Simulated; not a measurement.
**AgW: a trial structure relaxed**

Where does AgW go from the start given, CoSn type (P6/mmm, No. 191)?

Computed with an electronic-structure code (DFT PBE, scalar-relativistic, plane waves, PAW, unless a step's input says otherwise).

## 1. The starting structure

It takes space group P6/mmm (No. 191, hexagonal). Conventional cell: a = 5.262 Å, b = 5.262 Å, c = 4.246 Å, α = 90.00°, β = 90.00°, γ = 120.00°. Ag (site symmetry mmm) is surrounded by 6 W at 2.61 to 2.63 Å and 4 Ag at 2.63 Å. W (site symmetry 6/mmm) has 6 Ag at 2.63 Å as nearest neighbours. W (site symmetry -6m2) is surrounded by 6 Ag at 2.61 Å.

Coordinates:

```xyz
6
Lattice="5.2623 0.0000 0.0000 -2.6311 4.5573 0.0000 0.0000 0.0000 4.2457" Properties=species:S:1:pos:R:3 pbc="T T T"
Ag    2.6311    0.0000    0.0000
Ag    1.3156    2.2786    0.0000
Ag   -1.3156    2.2786    0.0000
W     0.0000    0.0000    0.0000
W     0.0000    3.0382    2.1228
W     2.6311    1.5191    2.1228
```

## 2. A first look at the start

input.yaml reads:

```yaml
crystal:
  lattice:
    - [5.2622629671, 0.0, 0.0]
    - [-2.6311314835, 4.5572534109, 0.0]
    - [0.0, 0.0, 4.2456894393]
  atoms:
    - { symbol: Ag, position: [0.5, 0.0, 0.0] }
    - { symbol: Ag, position: [0.5, 0.5, 0.0] }
    - { symbol: Ag, position: [0.0, 0.5, 0.0] }
    - { symbol: W, position: [0.0, 0.0, 0.0] }
    - { symbol: W, position: [0.3333333333, 0.6666666667, 0.5] }
    - { symbol: W, position: [0.6666666667, 0.3333333333, 0.5] }
basis:
  ecutwfc: 420
kpoints:
  mp_grid: { grid: [6, 6, 4] }
hamiltonian:
  xc: pbe
scf:
  occupations: { method: gaussian, width: 0.1 }
  lower_state_search: "off"
output:
  forces: true
  stress: true
  eigenvalues: true
```

The run is started by

```bash
$ dft run input.yaml --threads 1 --pin off --max-ram 2560MiB --backend cpu --events-out ev --progress --plain --runs-dir out
```

Output, cut to the lines that bear on the results:

```text
Warning: RAYON_NUM_THREADS=1 ignored (pool sized by the plan → 1); use --threads N
[...]
Pseudopotentials: kind: paw
Pseudopotential: Ag, paw, valence charge 19, recommended cutoff 420 eV (normal), Ag.paw
Pseudopotential: W, paw, valence charge 14, recommended cutoff 420 eV (normal), W.paw
Functional definition: PBE
[...]
Crystal: 6 atoms, lattice volume = 101.818 Å³
Basis set: ecut = 420 eV, 1989 PW (Γ), exchange–correlation on 72×72×60 points (8 copies of the dense FFT grid, shifted against one another)
Bands: 60, of which v1, the nominal top of the filled ones, is band 50 counted from 1 (49 counted from 0)
Symmetry: 24 space group operations
Space group: P6/mmm (ITA 191), of the structure as read, at distance tolerance 4.7e-5 Å
[...]
SCF converged after 8 iterations
Free energy (F): -53913.722131 eV
[...]
E sigma→0 (E₀):  -53913.701160 eV
Entropy (-TS):   -0.041943 eV (-6.990 meV/atom)
Fermi energy:    19.213903 eV
[...]
--- Forces (eV/Å), atoms counted from 1 ---
  atom   1  Ag    -0.00000000     0.00000000     0.00000000
  atom   2  Ag    -0.00000000     0.00000000     0.00000000
  atom   3  Ag     0.00000000    -0.00000000     0.00000000
  atom   4  W      0.00000000     0.00000000     0.00000000
  atom   5  W     -0.00000000     0.00000000     0.00000000
  atom   6  W      0.00000000    -0.00000000     0.00000000
[...]
--- Stress (GPa, compression-positive) ---
       22.778865       0.000000       0.000000
        0.000000      22.778865       0.000000
        0.000000       0.000000      37.683797
  P = ⅓ Tr σ = 27.7472 GPa (277.472 kbar)
--- Band table (eV; the first three rows and the last of 21) ---
[...]
```

It took 7 s on 1 thread of Arm Neoverse V1, shared host; peak memory 0.4 GiB.

From the probe: pressure 27.7 GPa, largest force 0.00 eV/Å, gap on this mesh none (metal). Stress or forces are large, so a loose relaxation on a coarse mesh comes first.

## 3. Rough relaxation on the coarse mesh

Edit input.yaml of step 2 so:

```diff
@@ -25 +25,6 @@
   eigenvalues: true
+relax:
+  adjacent_minimum: "off"
+  f_tol: 0.04
+  max_steps: 70
+  cell: { stress_tol: 0.4 }
```

The run is started by

```bash
$ dft run input.yaml --threads 1 --pin off --max-ram 2560MiB --backend cpu --events-out ev --progress --plain --runs-dir out
```

Output:

```text
Warning: RAYON_NUM_THREADS=1 ignored (pool sized by the plan → 1); use --threads N
Engine: dft, aarch64-unknown-linux-gnu
Pseudopotentials: kind: paw
Pseudopotential: Ag, paw, valence charge 19, recommended cutoff 420 eV (normal), Ag.paw
Pseudopotential: W, paw, valence charge 14, recommended cutoff 420 eV (normal), W.paw
Functional definition: PBE
  parameter kappa = 0.804
  parameter beta = 0.06672455060314922
  exchange = pbe_x(kappa = kappa, mu = beta*pi^2/3)
  correlation = pbe_c(beta = beta)
Crystal: 6 atoms, lattice volume = 101.818 Å³
Basis set: ecut = 420 eV, 1989 PW (Γ), exchange–correlation on 72×72×60 points (8 copies of the dense FFT grid, shifted against one another)
Bands: 60, of which v1, the nominal top of the filled ones, is band 50 counted from 1 (49 counted from 0)
Symmetry: 24 space group operations
Space group: P6/mmm (ITA 191), of the structure as read, at distance tolerance 4.7e-5 Å
k-points: 21 of 144
Non-local potential: Ag, projectors of the file, l = 0: 3, l = 1: 2, l = 2: 2, l = 3: 1
Non-local potential: W, projectors of the file, l = 0: 3, l = 1: 2, l = 2: 2, l = 3: 1
PAW form: soft (Blöchl's): semilocal exchange-correlation on the pseudo side does not see the compensation charge
PAW one-centre angular grid: Ag, 590 points (default); XC on 64 Gauss nodes
PAW one-centre angular grid: W, 590 points (default); XC on 64 Gauss nodes
Initial density: superposition of atomic densities (neutral atoms: chi_scale 0, normalization atom), corrected by the library's trained network
Initial wavefunctions: pseudopotential atomic-orbital guess
Functional: x = pbe(κ = 0.804, μ = 0.2195149727645171), c = pbe(β = 0.06672455060314922)
SCF iter   1: F=—  HF=-53913.795886 eV  |F-HF|=—  |Δ(HF+E_count)|=         —  Δρ=1.79e-2  dr2=9.54e-1  ethr=1.77e-3  ⟨swp⟩=6.0  Hψ=4119  notcnv=0
preconditioner: auto → Kerker (q_TF=auto, 2.716 Å⁻¹)  [metal: Δε(μ)=0.023 eV  Ē_g=6.919 eV  σ=0.100 eV  W_gap=0.13  n_scr=26 (ndim 8)  ℏωp=26.3 eV  f_vac=0.000  D(μ)=6.65/eV (n_scr^D=70)]
SCF iter   2: F=—  HF=-53913.740296 eV  |F-HF|=—  |Δ(HF+E_count)|=   5.56e-2  Δρ=8.93e-3  dr2=2.49e-1  ethr=9.63e-4  ⟨swp⟩=1.0  Hψ=1451  notcnv=0  defer=1
SCF iter   3: F=—  HF=-53913.722187 eV  |F-HF|=—  |Δ(HF+E_count)|=   1.81e-2  Δρ=1.04e-3  dr2=1.07e-3  ethr=2.52e-4  ⟨swp⟩=1.4  Hψ=1214  notcnv=0  defer=1
SCF iter   4: F=—  HF=-53913.722136 eV  |F-HF|=—  |Δ(HF+E_count)|=   5.07e-5  Δρ=4.13e-4  dr2=1.87e-4  ethr=1.08e-6  ⟨swp⟩=2.0  Hψ=1722  notcnv=0  defer=1
SCF iter   5: F=—  HF=-53913.722126 eV  |F-HF|=—  |Δ(HF+E_count)|=   9.88e-6  Δρ=9.15e-5  dr2=2.34e-5  ethr=1.89e-7  ⟨swp⟩=2.1  Hψ=1781  notcnv=0  defer=1
SCF iter   6: F=—  HF=-53913.722131 eV  |F-HF|=—  |Δ(HF+E_count)|=   5.17e-6  Δρ=3.23e-5  dr2=2.89e-6  ethr=2.36e-8  ⟨swp⟩=2.0  Hψ=1657  notcnv=0  defer=7
SCF iter   7: F=—  HF=-53913.722131 eV  |F-HF|=—  |Δ(HF+E_count)|=   2.16e-7  Δρ=7.17e-6  dr2=1.04e-7  ethr=2.91e-9  ⟨swp⟩=1.5  Hψ=1212  notcnv=0  defer=7
SCF iter   8: F=-53913.722131 eV  HF=-53913.722131 eV  |F-HF|=1.79e-9  |Δ(HF+E_count)|=   1.06e-8  Δρ=1.76e-6  dr2=5.22e-9  ethr=1.01e-10  ⟨swp⟩=9.6  Hψ=4537  notcnv=0
SCF 1 converged in 8 iterations: F = -53913.722131 eV  dr2 = 5.22e-9
relax step   1: F+E_penalty+E_count = -53913.72213109 eV  Δ(F+E_penalty+E_count) = +0.000e0 eV  max|allowed force component| = 2.294e-17 eV/Å  Δτ_max = 0.0000 Å  P = +27.747 GPa  Ω = 101.818 Å³  (8 SCF iters, dr2 threshold 1.00e-7 eV, accepted)
Crystal: 6 atoms, lattice volume = 112.760 Å³
Basis set: ecut = 420 eV, 2217 PW (Γ), exchange–correlation on 72×72×60 points (8 copies of the dense FFT grid, shifted against one another)
Initial density: handed on by an earlier stage of this run
Initial wavefunctions: those handed on with the density
iter 1 solved again at ethr=7.72e-4 eV; its pass at ethr=3.10e-3 eV (dr2=7.64e-1 eV) is discarded
SCF iter   1: F=—  HF=-53914.944021 eV  |F-HF|=—  |Δ(HF+E_count)|=         —  Δρ=1.66e-2  dr2=7.61e-1  ethr=7.72e-4  ⟨swp⟩=1.0  Hψ=5094  notcnv=0
preconditioner: auto → Kerker (q_TF=auto, 2.670 Å⁻¹)  [metal: Δε(μ)=0.019 eV  Ē_g=6.331 eV  σ=0.100 eV  W_gap=0.11  n_scr=26 (ndim 8)  ℏωp=25.0 eV  f_vac=0.000  D(μ)=10.69/eV (n_scr^D=136)]
SCF iter   2: F=—  HF=-53914.868657 eV  |F-HF|=—  |Δ(HF+E_count)|=   7.54e-2  Δρ=7.77e-3  dr2=1.92e-1  ethr=7.69e-4  ⟨swp⟩=2.0  Hψ=1346  notcnv=0
SCF iter   3: F=—  HF=-53914.844275 eV  |F-HF|=—  |Δ(HF+E_count)|=   2.44e-2  Δρ=1.77e-3  dr2=9.05e-3  ethr=1.94e-4  ⟨swp⟩=1.1  Hψ=1354  notcnv=0  defer=1
SCF iter   4: F=—  HF=-53914.843014 eV  |F-HF|=—  |Δ(HF+E_count)|=   1.26e-3  Δρ=4.91e-4  dr2=4.59e-4  ethr=9.14e-6  ⟨swp⟩=2.0  Hψ=1621  notcnv=0  defer=2
SCF iter   5: F=—  HF=-53914.842822 eV  |F-HF|=—  |Δ(HF+E_count)|=   1.92e-4  Δρ=1.25e-4  dr2=3.10e-5  ethr=4.64e-7  ⟨swp⟩=2.0  Hψ=1744  notcnv=0  defer=2
SCF iter   6: F=—  HF=-53914.842818 eV  |F-HF|=—  |Δ(HF+E_count)|=   4.71e-6  Δρ=3.15e-5  dr2=2.02e-6  ethr=3.13e-8  ⟨swp⟩=2.0  Hψ=1541  notcnv=0  defer=2
SCF iter   7: F=-53914.842817 eV  HF=-53914.842817 eV  |F-HF|=8.81e-8  |Δ(HF+E_count)|=   1.97e-7  Δρ=1.07e-5  dr2=2.23e-7  ethr=6.06e-10  ⟨swp⟩=9.0  Hψ=4981  notcnv=0
SCF 2 converged in 7 iterations: F = -53914.842817 eV  dr2 = 2.23e-7
relax step   2: F+E_penalty+E_count = -53914.84281730 eV  Δ(F+E_penalty+E_count) = -1.121e0 eV  max|allowed force component| = 2.139e-17 eV/Å  Δτ_max = 0.0000 Å  P = +4.349 GPa  Ω = 112.760 Å³  energy of the carried Pulay correction = -5.197e-3 eV  (7 SCF iters, dr2 threshold 6.00e-7 eV, accepted)
Crystal: 6 atoms, lattice volume = 115.047 Å³
Basis set: ecut = 420 eV, 2229 PW (Γ), exchange–correlation on 72×72×60 points (8 copies of the dense FFT grid, shifted against one another)
iter 1 solved again at ethr=7.28e-5 eV; its pass at ethr=3.10e-3 eV (dr2=7.20e-2 eV) is discarded
SCF iter   1: F=—  HF=-53914.952335 eV  |F-HF|=—  |Δ(HF+E_count)|=         —  Δρ=4.67e-3  dr2=7.23e-2  ethr=7.28e-5  ⟨swp⟩=1.0  Hψ=5824  notcnv=0
preconditioner: auto → Kerker (q_TF=auto, 2.661 Å⁻¹)  [metal: Δε(μ)=0.013 eV  Ē_g=6.047 eV  σ=0.100 eV  W_gap=0.07  n_scr=26 (ndim 8)  ℏωp=24.7 eV  f_vac=0.001  D(μ)=8.79/eV (n_scr^D=94)]
SCF iter   2: F=—  HF=-53914.947838 eV  |F-HF|=—  |Δ(HF+E_count)|=   4.50e-3  Δρ=2.29e-3  dr2=1.85e-2  ethr=7.28e-5  ⟨swp⟩=1.0  Hψ=1260  notcnv=0
SCF iter   3: F=—  HF=-53914.946437 eV  |F-HF|=—  |Δ(HF+E_count)|=   1.40e-3  Δρ=3.90e-4  dr2=4.24e-4  ethr=1.87e-5  ⟨swp⟩=1.0  Hψ=1260  notcnv=0
SCF iter   4: F=—  HF=-53914.946321 eV  |F-HF|=—  |Δ(HF+E_count)|=   1.16e-4  Δρ=1.29e-4  dr2=3.50e-5  ethr=4.28e-7  ⟨swp⟩=1.9  Hψ=1436  notcnv=0
SCF iter   5: F=—  HF=-53914.946316 eV  |F-HF|=—  |Δ(HF+E_count)|=   5.63e-6  Δρ=3.48e-5  dr2=3.15e-6  ethr=3.53e-8  ⟨swp⟩=2.0  Hψ=1783  notcnv=0
SCF iter   6: F=-53914.946315 eV  HF=-53914.946315 eV  |F-HF|=6.88e-8  |Δ(HF+E_count)|=   6.19e-7  Δρ=9.21e-6  dr2=1.93e-7  ethr=6.06e-10  ⟨swp⟩=6.3  Hψ=4787  notcnv=0
SCF 3 converged in 6 iterations: F = -53914.946315 eV  dr2 = 1.93e-7
relax step   3: F+E_penalty+E_count = -53914.94631518 eV  Δ(F+E_penalty+E_count) = -1.035e-1 eV  max|allowed force component| = 2.120e-17 eV/Å  Δτ_max = 0.0000 Å  P = +0.847 GPa  Ω = 115.047 Å³  energy of the carried Pulay correction = -6.269e-3 eV  (6 SCF iters, dr2 threshold 6.00e-7 eV, accepted)
Crystal: 6 atoms, lattice volume = 115.652 Å³
iter 1 solved again at ethr=4.47e-5 eV; its pass at ethr=3.10e-3 eV (dr2=4.42e-2 eV) is discarded
SCF iter   1: F=—  HF=-53914.974872 eV  |F-HF|=—  |Δ(HF+E_count)|=         —  Δρ=3.76e-3  dr2=4.45e-2  ethr=4.47e-5  ⟨swp⟩=1.2  Hψ=5769  notcnv=0
preconditioner: auto → Kerker (q_TF=auto, 2.659 Å⁻¹)  [metal: Δε(μ)=0.027 eV  Ē_g=6.024 eV  σ=0.100 eV  W_gap=0.15  n_scr=26 (ndim 8)  ℏωp=24.7 eV  f_vac=0.004  D(μ)=7.89/eV (n_scr^D=70)]
SCF iter   2: F=—  HF=-53914.972565 eV  |F-HF|=—  |Δ(HF+E_count)|=   2.31e-3  Δρ=1.98e-3  dr2=1.21e-2  ethr=4.47e-5  ⟨swp⟩=1.0  Hψ=1260  notcnv=0
SCF iter   3: F=—  HF=-53914.971781 eV  |F-HF|=—  |Δ(HF+E_count)|=   7.85e-4  Δρ=2.55e-4  dr2=9.03e-5  ethr=1.22e-5  ⟨swp⟩=1.0  Hψ=1260  notcnv=0
SCF iter   4: F=—  HF=-53914.971767 eV  |F-HF|=—  |Δ(HF+E_count)|=   1.39e-5  Δρ=8.58e-5  dr2=8.62e-6  ethr=9.12e-8  ⟨swp⟩=2.2  Hψ=1690  notcnv=0
SCF iter   5: F=—  HF=-53914.971767 eV  |F-HF|=—  |Δ(HF+E_count)|=   9.92e-8  Δρ=2.15e-5  dr2=8.65e-7  ethr=8.70e-9  ⟨swp⟩=2.0  Hψ=1767  notcnv=0
SCF iter   6: F=-53914.971767 eV  HF=-53914.971767 eV  |F-HF|=4.16e-8  |Δ(HF+E_count)|=   5.76e-8  Δρ=5.53e-6  dr2=8.00e-8  ethr=6.06e-10  ⟨swp⟩=5.0  Hψ=4341  notcnv=0
SCF 4 converged in 6 iterations: F = -53914.971767 eV  dr2 = 8.00e-8
relax step   4: F+E_penalty+E_count = -53914.97176709 eV  Δ(F+E_penalty+E_count) = -2.545e-2 eV  max|allowed force component| = 4.395e-17 eV/Å  Δτ_max = 0.0000 Å  P = +0.154 GPa  Ω = 115.652 Å³  energy of the carried Pulay correction = -6.606e-3 eV  (6 SCF iters, dr2 threshold 6.00e-7 eV, accepted)
Basis set: ecut = 420 eV, 2217 PW (Γ), exchange–correlation on 72×72×64 points (8 copies of the dense FFT grid, shifted against one another)
Initial wavefunctions: pseudopotential atomic-orbital guess (no wavefunctions were taken with the density)
iter 1 solved again at ethr=1.14e-7 eV; its pass at ethr=3.10e-3 eV (dr2=1.13e-4 eV) is discarded
SCF iter   1: F=—  HF=-53914.976800 eV  |F-HF|=—  |Δ(HF+E_count)|=         —  Δρ=4.55e-4  dr2=1.60e-5  ethr=1.14e-7  ⟨swp⟩=3.9  Hψ=7238  notcnv=0
preconditioner: auto → Kerker (q_TF=auto, 2.659 Å⁻¹)  [metal: Δε(μ)=0.013 eV  Ē_g=6.014 eV  σ=0.100 eV  W_gap=0.08  n_scr=26 (ndim 8)  ℏωp=24.7 eV  f_vac=0.004  D(μ)=7.77/eV (n_scr^D=70)]
SCF iter   2: F=—  HF=-53914.977110 eV  |F-HF|=—  |Δ(HF+E_count)|=   3.09e-4  Δρ=2.35e-4  dr2=4.40e-6  ethr=1.62e-8  ⟨swp⟩=1.3  Hψ=1290  notcnv=0
SCF iter   3: F=—  HF=-53914.977239 eV  |F-HF|=—  |Δ(HF+E_count)|=   1.29e-4  Δρ=8.45e-6  dr2=4.50e-8  ethr=4.44e-9  ⟨swp⟩=2.2  Hψ=2309  notcnv=0
SCF iter   4: F=—  HF=-53914.977239 eV  |F-HF|=—  |Δ(HF+E_count)|=   1.75e-9  Δρ=2.80e-6  dr2=1.24e-8  ethr=4.54e-11  ⟨swp⟩=2.0  Hψ=1613  notcnv=0
iter 5 did not close the SCF: its close was put off for the readings that it lacked (scf_convergence_deferred on its scf_iter line)
SCF iter   5: F=-53914.977239 eV  HF=-53914.977239 eV  |F-HF|=1.14e-9  |Δ(HF+E_count)|=   7.57e-9  Δρ=7.34e-7  dr2=2.03e-9  ethr=1.25e-11  ⟨swp⟩=1.4  Hψ=1277  notcnv=0
SCF iter   6: F=-53914.977239 eV  HF=-53914.977239 eV  |F-HF|=1.02e-10  |Δ(HF+E_count)|=  4.07e-10  Δρ=2.56e-7  dr2=1.71e-10  ethr=2.05e-12  ⟨swp⟩=3.0  Hψ=3690  notcnv=0
SCF 5 converged in 6 iterations: F = -53914.977239 eV  dr2 = 1.71e-10
relax step   5: F+E_penalty+E_count = -53914.97723910 eV  Δ(F+E_penalty+E_count) = -5.472e-3 eV  max|allowed force component| = 2.776e-17 eV/Å  Δτ_max = 0.0000 Å  P = +0.162 GPa  Ω = 115.652 Å³  stress off target by 3.13e-1 GPa  SCF on the basis re-selected at this cell (its energy is not comparable with the rows above)  (6 SCF iters)
basis re-selected at this cell: Δ(F+E_penalty+E_count) = -5.472e-3 eV, ΔP = +0.009 GPa vs the last step (what re-selecting the basis moved, of the pressure what is left beyond the Pulay correction that the steps carried, after the strain that the cell walked since its last selection, with what the two solves' SCF thresholds leave and, on support functions, any second-order correction that the steps lacked; it is no measure of the basis error at this ecutwfc). The dense FFT grid was sized anew with the basis: this SCF ran on 36×36×32 points, the steps before it on 36×36×30, so part of this shift can come from that change (see relax.cell in the input reference). This SCF's stress stands 3.13e-1 GPa from its target on what of the cell is left free (relax.cell.stress_tol is 4.00e-1 GPa) and its largest allowed force component is 2.78e-17 eV/Å (relax.f_tol is 4.00e-2 eV/Å): within both
SCF converged after 6 iterations
Free energy (F): -53914.977239 eV
Harris-Foulkes:  -53914.977239 eV  (|F-HF|=1.02e-10)
Internal energy: -53914.938371 eV  (E = F + TS)
E sigma→0 (E₀):  -53914.957805 eV
Entropy (-TS):   -0.038868 eV (-6.478 meV/atom)
Fermi energy:    16.332419 eV
--- Per-component energies (eV) ---
  E_band       = -1286.272892
  E_kinetic    = 2915.456245
  E_local      = -11441.595796  (includes V_loc(G=0)·N_el)
  E_nonlocal   = 236.947907
  E_hartree    = 5005.680527
  E_xc         = -1349.092957
  E_vxc        = -1413.175894  (∫ρ·V_xc dr)
  E_paw        = -37384.778929  (= ΣΔE_a)
  E_vpaw       = -1595.266591  (= ΣTr[D̂ρ^β])
  E_aug_tail   = 0.000764  (compensation charges beyond the density's cutoff)
  E_ewald      = -11897.556133
  E_smearing   = -0.038868  (= −TS)
  E_closure    = 0.000000  (closes the sum)
  Σ components = -53914.977239   (vs F -53914.977239, Δ=0.00e0)
--- Forces (eV/Å), atoms counted from 1 ---
  atom   1  Ag    -0.00000000    -0.00000000     0.00000000
  atom   2  Ag    -0.00000000    -0.00000000    -0.00000000
  atom   3  Ag     0.00000000    -0.00000000    -0.00000000
  atom   4  W     -0.00000000    -0.00000000    -0.00000000
  atom   5  W     -0.00000000    -0.00000000    -0.00000000
  atom   6  W      0.00000000     0.00000000     0.00000000
  max |Σ_I F_I| component: 2.31e-18 eV/Å
--- Stress (GPa, compression-positive) ---
        0.312990      -0.000000      -0.000000
       -0.000000       0.312990      -0.000000
       -0.000000      -0.000000      -0.138518
  P = ⅓ Tr σ = 0.1625 GPa (1.625 kbar)
--- Band table (eV; the first three rows and the last of 21) ---
  k-point 0: bands = ["-76.3748", "-76.3497", "-76.3497", "-58.0833", "-57.6832", "-57.6665", "-39.9689", "-39.9146", "-39.9146", "-39.7991", "-39.7896", "-39.7692", "-39.7692", "-39.7101", "-39.7101", "-22.4561", "-22.1813", "-22.1813", "-21.9744", "-21.9465", "-21.8676", "-21.8676", "-21.6922", "-21.6922", "8.0317", "9.0095", "9.4110", "9.4110", "9.8530", "10.0023", "10.2849", "10.2849", "11.2852", "11.2852", "11.6381", "11.6381", "12.0101", "12.0101", "12.0712", "13.4128", "13.7223", "14.5214", "15.1119", "15.1119", "15.2788", "15.2788", "16.0811", "16.0811", "16.6936", "16.7838", "16.8619", "16.8619", "17.4510", "17.4510", "18.3684", "18.3684", "19.5747", "19.5747", "20.6448", "20.7937"]
  k-point 1: bands = ["-76.3748", "-76.3497", "-76.3497", "-58.0833", "-57.6833", "-57.6665", "-39.9694", "-39.9146", "-39.9146", "-39.7983", "-39.7896", "-39.7694", "-39.7694", "-39.7101", "-39.7101", "-22.4566", "-22.1812", "-22.1812", "-21.9804", "-21.9432", "-21.8660", "-21.8660", "-21.6929", "-21.6929", "8.4107", "9.0830", "9.3954", "9.3954", "9.5187", "10.1409", "10.3335", "10.3335", "11.1266", "11.1266", "11.6160", "11.6160", "12.0240", "12.0240", "12.0631", "13.4129", "13.7210", "14.9748", "15.4167", "15.4167", "15.5084", "15.5084", "15.6769", "15.9854", "15.9854", "16.6388", "16.6388", "16.7398", "17.7454", "17.7454", "17.7974", "17.7974", "20.0834", "20.0834", "20.2308", "21.3788"]
  k-point 2: bands = ["-76.3748", "-76.3497", "-76.3497", "-58.0833", "-57.6834", "-57.6665", "-39.9699", "-39.9145", "-39.9145", "-39.7974", "-39.7896", "-39.7695", "-39.7695", "-39.7101", "-39.7101", "-22.4571", "-22.1810", "-22.1810", "-21.9864", "-21.9400", "-21.8644", "-21.8644", "-21.6936", "-21.6936", "8.7901", "9.1507", "9.1605", "9.3739", "9.3739", "10.3685", "10.3685", "10.9826", "10.9826", "11.4714", "11.5323", "11.6200", "11.6200", "12.0550", "12.0898", "12.0898", "13.4129", "15.3917", "15.7531", "15.7531", "15.7639", "15.7639", "15.8024", "15.8024", "16.0576", "16.0576", "16.8137", "16.8548", "17.7384", "17.7384", "18.3856", "18.3856", "18.6631", "20.1908", "20.1908", "20.7663"]
  k-point 20: bands = ["-76.3622", "-76.3622", "-76.3497", "-58.0835", "-57.6749", "-57.6749", "-39.8861", "-39.8812", "-39.8812", "-39.8117", "-39.8117", "-39.7834", "-39.7834", "-39.7696", "-39.7366", "-22.4577", "-22.1919", "-22.1919", "-21.9627", "-21.9627", "-21.8820", "-21.7795", "-21.7795", "-21.6754", "10.0158", "10.0158", "10.1929", "10.3529", "10.3529", "10.6782", "10.7505", "10.7505", "10.8596", "11.1398", "11.1727", "11.1727", "11.2973", "11.2973", "11.8720", "12.5054", "12.5054", "13.1109", "13.7028", "13.7028", "15.0316", "16.0950", "16.0950", "16.2294", "16.2294", "16.6520", "16.8164", "17.3060", "17.3060", "17.5574", "18.0188", "18.0784", "18.0784", "18.6401", "18.6401", "19.0205"]
--- Relaxed structure (4 steps of the walk, 4 accepted, 1 SCFs on fresh bases) ---
  F+E_penalty+E_count = -53914.97723910 eV   max|allowed force component| = 2.776e-17 eV/Å   (the final SCF, on the basis selected at the relaxed cell)
  cell:  # Å, volume = 115.6524 Å³
    - [5.359467867729186, -2.9400846180792964e-11, 0.0]
    - [-2.679733933839131, 4.6414353242345925, 0.0]
    - [0.0, 0.0, 4.6492243560381]
  atoms:
    - { symbol: Ag, position: [0.5, 4.0389678347315804e-28, 0.0] }
    - { symbol: Ag, position: [0.5, 0.49999999999999994, 0.0] }
    - { symbol: Ag, position: [0.0, 0.5, 0.0] }
    - { symbol: W, position: [-8.266467568945107e-36, 9.39128008678506e-36, 0.0] }
    - { symbol: W, position: [0.33333333333333337, 0.6666666666666667, 0.5000000000000001] }
    - { symbol: W, position: [0.6666666666666667, 0.33333333333333326, 0.5000000000000001] }
```

Wall time 39 s (1 thread of Arm Neoverse V1, shared host); peak memory 0.43 GiB.

Relaxation path:

```csv
step,E - E(step 1) (eV/cell),largest force component (eV/Å),pressure (GPa),volume (Å³)
1,0.0000,0.0000,27.75,101.82
2,-1.1207,0.0000,4.35,112.76
3,-1.2242,0.0000,0.85,115.05
4,-1.2496,0.0000,0.15,115.65
5,-1.2551,0.0000,0.16,115.65
```

Step 1 is the start. Step 5 repeats the geometry before it on a plane-wave basis chosen anew for that cell, so its energy need not be comparable with the rows above.

|  | before | after | change |
| --- | --- | --- | --- |
| a (Å) | 5.262 | 5.359 | +1.8 % |
| b (Å) | 5.262 | 5.359 | +1.8 % |
| c (Å) | 4.246 | 4.649 | +9.5 % |
| volume (Å³/atom) | 16.97 | 19.28 | +13.6 % |
| shortest distance (Å) | 2.610 | 2.680 | +2.7 % |
| space group (0.01 Å) | P6/mmm | P6/mmm | same |

Forces and stress were held to the start's 24 operations: a distortion of lower symmetry was not tested.

(Part 1 of 2 ends here.)
